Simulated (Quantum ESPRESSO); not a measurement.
The system is Sb2Se5.

```
Sb Se
1.0
     5.12413    0.00000    0.00000
    -2.56206    4.43762    0.00000
     0.00000    0.00000    9.11011
Sb Se
2 5
Direct
  0.00000 0.00000 0.70675
  0.00000 0.00000 0.29325
  0.50000 0.00000 0.00000
  0.00000 0.50000 0.00000
  0.50000 0.50000 0.00000
  0.00000 0.00000 0.50000
  0.00000 0.00000 0.00000
```

The cell was built by a generator and needn't be a form met in nature.

Base run:

| Item | Value |
| --- | --- |
| Program | Quantum ESPRESSO 7.5 |
| Functional | PBE |
| Potentials or basis | SSSP 1.3 efficiency PBE |
| Cutoff | 748 eV |
| Density cutoff | 5987 eV |
| k mesh | 6 × 6 × 3 |
| Occupations | fermi-dirac, width 0.05 eV |
| Spin | no spin polarisation |

Its results: band gap on the k mesh none (metal or under the smearing width); pressure 37.9 GPa; largest force 23.451 eV/Å.

Problem. The run is repeated on the same cell with these changes: potentials or basis from SSSP 1.3 efficiency PBE to GBRV 1.5 LDA; cutoff from 748 eV to 612 eV; density cutoff from 5987 eV to 4898 eV; occupations from fermi-dirac, width 0.05 eV to cold, width 0.2 eV. What comes out?

Solution. Band gap on the k mesh none (metal or under the smearing width); pressure 37.4 GPa; largest force 23.308 eV/Å.

Caveats: the pressure on the cell as given is tens of GPa; forces of over 1 eV/Å show positions far from the minimum, so gaps and moduli don't describe the material at rest (some runs); the potentials were made for another functional, which shifts forces and pressure (some runs).

Run times: of two timed runs behind this (inputs of 7 atoms), the shorter took 2.1 min of wall time and the longer 4.6 min, on one thread of AMD EPYC 9R14 (Zen 4). For example: PBE single point, 2.1 min. The hosts were shared, so the times are rough.
